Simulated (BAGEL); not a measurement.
# CH3BFN (SMILES [H]/N=C(\B)F): HF/3-21G (density fitting with qzvpp-jkfit)

What is the vertical electron affinity of CH3BFN at HF/3-21G (density fitting with qzvpp-jkfit)? 

The results are computed with BAGEL 1.2.2.

### Step 1. Starting point

CH3BFN has 7 atoms, charge 0, and is taken as a singlet. As SMILES, `[H]/N=C(\B)F`. The shape is that of a PBE0-D4/def2-TZVP optimisation.

Bond lengths: B1–C2 1.561 Å, C2–N3 1.256 Å, C2–F4 1.341 Å, B1–H5 1.191 Å, B1–H6 1.192 Å, N3–H7 1.018 Å. Angles: B1–C2–N3 126.3°, B1–C2–F4 116.4°, N3–C2–F4 117.0°, C2–B1–H5 119.8°, C2–B1–H6 118.6°, C2–N3–H7 110.2°, H5–B1–H6 121.5°.

### Step 2. The energy at HF/3-21G (density fitting with qzvpp-jkfit)

job.json reads:

```json
{ "bagel" : [

{
  "title" : "molecule",
  "basis" : "3-21g",
  "df_basis" : "qzvpp-jkfit",
  "angstrom" : true,
  "geometry" : [
    { "atom" : "B", "xyz" : [      -0.350500,       0.865300,      -0.251700 ] },
    { "atom" : "C", "xyz" : [       0.571400,      -0.355700,       0.056300 ] },
    { "atom" : "N", "xyz" : [       0.197700,      -1.487600,       0.452000 ] },
    { "atom" : "F", "xyz" : [       1.864300,      -0.223700,      -0.274300 ] },
    { "atom" : "H", "xyz" : [      -0.170600,       1.508700,      -1.237600 ] },
    { "atom" : "H", "xyz" : [      -1.272000,       1.080800,       0.473100 ] },
    { "atom" : "H", "xyz" : [      -0.779100,      -1.455800,       0.736500 ] }
  ]
},

{
  "title" : "hf"
},

{
  "title" : "print",
  "file" : "orbitals.molden",
  "orbitals" : true
}

]}
```

Started as:

```console
$ BAGEL_NUM_THREADS=1 BAGEL job.json > job.out
```

Log:

```text
* using 1 threads per process

  ===============================================================
  ===============================================================

  *** Geometry ***

  { "atom" : "B", "xyz" : [     -0.662349,      1.635180,     -0.475644 ] },
  { "atom" : "C", "xyz" : [      1.079790,     -0.672176,      0.106392 ] },
  { "atom" : "N", "xyz" : [      0.373599,     -2.811157,      0.854156 ] },
  { "atom" : "F", "xyz" : [      3.523016,     -0.422732,     -0.518352 ] },
  { "atom" : "H", "xyz" : [     -0.322387,      2.851030,     -2.338725 ] },
  { "atom" : "H", "xyz" : [     -2.403732,      2.042416,      0.894029 ] },
  { "atom" : "H", "xyz" : [     -1.472286,     -2.751063,      1.391783 ] },

  Number of auxiliary basis functions:      358

  Since a DF basis is specified, we compute 2- and 3-index integrals:
    o Being stored without compression. Storage requirement is 0.005 GB

  Number of basis functions:       42
  Number of electrons      :       30

    * METHOD: MOLECULE                             0.09

  *** RHF ***

  === Nuclear Repulsion ===
   102.2383708362

      * DIIS with orbital gradients will be used.

  === RHF iteration (3-21g) ===
      0       -216.78083011          0.03193899           0.01
      1       -216.87732254          0.02113370           0.01
      2       -216.92772667          0.00261295           0.01
      3       -216.92966933          0.00134596           0.01
      4       -216.93001001          0.00043250           0.01
      5       -216.93012342          0.00015351           0.01
      6       -216.93013477          0.00004990           0.01
      7       -216.93013580          0.00001631           0.01
      8       -216.93013592          0.00000624           0.01
      9       -216.93013594          0.00000369           0.01
     10       -216.93013594          0.00000154           0.01
     11       -216.93013594          0.00000064           0.01
     12       -216.93013594          0.00000031           0.01
     13       -216.93013594          0.00000013           0.01
     14       -216.93013594          0.00000005           0.01
     15       -216.93013594          0.00000002           0.01
     16       -216.93013594          0.00000001           0.01
    * SCF iteration converged.

    * Permanent dipole moment:
           (    1.132460,    -0.715622,    -0.090973) a.u.

    * METHOD: HF                                   0.30

    * METHOD: PRINT                                0.01

  ===============================================================
```

Wall time 0.52 s (1 thread of Arm Neoverse V1, shared host).

### Step 3. The doublet anion

input.json reads:

```json
{ "bagel": [

{
  "title": "molecule",
  "basis": "3-21g",
  "df_basis": "qzvpp-jkfit",
  "angstrom": true,
  "geometry": [
    { "atom": "B", "xyz": [   -0.350500,    0.865300,   -0.251700 ] },
    { "atom": "C", "xyz": [    0.571400,   -0.355700,    0.056300 ] },
    { "atom": "N", "xyz": [    0.197700,   -1.487600,    0.452000 ] },
    { "atom": "F", "xyz": [    1.864300,   -0.223700,   -0.274300 ] },
    { "atom": "H", "xyz": [   -0.170600,    1.508700,   -1.237600 ] },
    { "atom": "H", "xyz": [   -1.272000,    1.080800,    0.473100 ] },
    { "atom": "H", "xyz": [   -0.779100,   -1.455800,    0.736500 ] }
  ]
},
{
  "title": "uhf",
  "charge": -1,
  "nopen": 1
},
{
  "title": "print",
  "file": "orbitals.molden",
  "orbitals": true
}

]}
```

Started as:

```console
$ BAGEL_NUM_THREADS=1 BAGEL input.json > input.out
```

Log:

```text
* using 1 threads per process

  ===============================================================
  ===============================================================

  *** Geometry ***

  { "atom" : "B", "xyz" : [     -0.662349,      1.635180,     -0.475644 ] },
  { "atom" : "C", "xyz" : [      1.079790,     -0.672176,      0.106392 ] },
  { "atom" : "N", "xyz" : [      0.373599,     -2.811157,      0.854156 ] },
  { "atom" : "F", "xyz" : [      3.523016,     -0.422732,     -0.518352 ] },
  { "atom" : "H", "xyz" : [     -0.322387,      2.851030,     -2.338725 ] },
  { "atom" : "H", "xyz" : [     -2.403732,      2.042416,      0.894029 ] },
  { "atom" : "H", "xyz" : [     -1.472286,     -2.751063,      1.391783 ] },

  Number of auxiliary basis functions:      358

  Since a DF basis is specified, we compute 2- and 3-index integrals:
    o Being stored without compression. Storage requirement is 0.005 GB

  Number of basis functions:       42
  Number of electrons      :       30

    * METHOD: MOLECULE                             0.10

  *** Open-shell HF ***

  === Nuclear Repulsion ===
   102.2383708362

      * DIIS with orbital gradients will be used.

  === UHF iteration (3-21g) ===
      0       -216.76644244          0.06132019           0.03
      1       -216.88003985          0.03437641           0.03
      2       -216.90677950          0.02033142           0.03
      3       -216.92090234          0.00220536           0.03
      4       -216.92254173          0.00117966           0.03
      5       -216.92334904          0.00070246           0.03
      6       -216.92396264          0.00029822           0.03
      7       -216.92408104          0.00023139           0.03
      8       -216.92421987          0.00018115           0.03
      9       -216.92435609          0.00010031           0.03
     10       -216.92439691          0.00004547           0.03
     11       -216.92439883          0.00001707           0.03
     12       -216.92439895          0.00000613           0.03
     13       -216.92439905          0.00000316           0.03
     14       -216.92439907          0.00000186           0.03
     15       -216.92439908          0.00000120           0.03
     16       -216.92439908          0.00000079           0.03
     17       -216.92439908          0.00000052           0.03
     18       -216.92439908          0.00000034           0.03
     19       -216.92439908          0.00000016           0.03
     20       -216.92439908          0.00000006           0.03
     21       -216.92439908          0.00000004           0.03
     22       -216.92439908          0.00000002           0.03
     23       -216.92439908          0.00000001           0.03
    * SCF iteration converged.

    * S^2 (UHF) is 0.8274

    * Permanent dipole moment:
           (   -0.458395,     0.794365,    -0.302394) a.u.

    * METHOD: UHF                                  0.73

    * METHOD: PRINT                                0.01

  ===============================================================
```

Wall time 0.97 s (1 thread of Arm Neoverse V1, shared host).

### Step 4. Summary of results

At HF/3-21G (density fitting with qzvpp-jkfit):

| quantity | value |
| --- | --- |
| singlet CH3BFN: total energy | -216.93014 Eh |
| singlet CH3BFN: dipole moment | 3.41 D |
| singlet CH3BFN: HOMO energy | -11.95 eV |
| singlet CH3BFN: LUMO energy | 0.96 eV |
| singlet CH3BFN: HOMO–LUMO gap | 12.91 eV |
| doublet anion: total energy | -216.92440 Eh |
| doublet anion: ⟨S²⟩ | 0.827 |
| vertical electron affinity (to the doublet anion) | -0.156 eV |

In words: The anion lies 0.16 eV (3.6 kcal/mol) above the neutral: the electron isn't bound at this level, and such a value depends on the basis. Without diffuse functions anions come out too high. Hartree–Fock misses the correlation that binds many anions.
